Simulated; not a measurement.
# HfTi: the cost of one run

Computed with an electronic-structure code (DFT PBE, scalar-relativistic, plane waves, PAW, unless a step's input says otherwise).

**1. The starting structure**

It takes space group P-6m2 (No. 187, hexagonal). Conventional cell: a = 3.086 Å, b = 3.086 Å, c = 4.829 Å, α = 90.00°, β = 90.00°, γ = 120.00°. Hf (site symmetry -6m2) has 6 Ti at 3.00 Å and 6 Hf at 3.09 Å as nearest neighbours. Ti (site symmetry -6m2) is surrounded by 6 Hf at 3.00 Å and 6 Ti at 3.09 Å.

Coordinates:

```xyz
2
Lattice="3.0861 0.0000 0.0000 -1.5431 2.6727 0.0000 0.0000 0.0000 4.8293" Properties=species:S:1:pos:R:3 pbc="T T T"
Hf    1.5431    0.8909    2.4146
Ti    0.0000    1.7818    0.0000
```

The structure comes from the Materials Project (structure only).

**2. Self-consistent density**

The input, input.yaml:

```yaml
crystal:
  lattice:
    - [3.0861482988, 0.0, 0.0]
    - [-1.5430741494, 2.6726828266, 0.0]
    - [0.0, 0.0, 4.82925934]
  atoms:
    - { symbol: Hf, position: [0.66666667, 0.33333333, 0.5] }
    - { symbol: Ti, position: [0.33333333, 0.66666667, 0.0] }
basis:
  ecutwfc: 420
  fft_grid_basis: typed
kpoints:
  mp_grid: { grid: [12, 12, 8] }
hamiltonian:
  xc: pbe
  pseudopotentials: { kind: paw }
scf:
  occupations: { method: gaussian, width: 0.05 }
output:
  forces: true
  stress: true
  eigenvalues: true
  bader: true
  write_density: true
  volumetric_format: npy
  elf: true
```

Run with:

```sh
$ dft run input.yaml --threads 1 --pin off --max-ram 2560MiB --backend cpu --events-out ev --progress --plain --runs-dir out
```

**Question.** How long does this run take on 1 thread of Arm Neoverse N1, shared host, and how much memory does it need?

About 28 s, with a peak of 0.4 GiB.
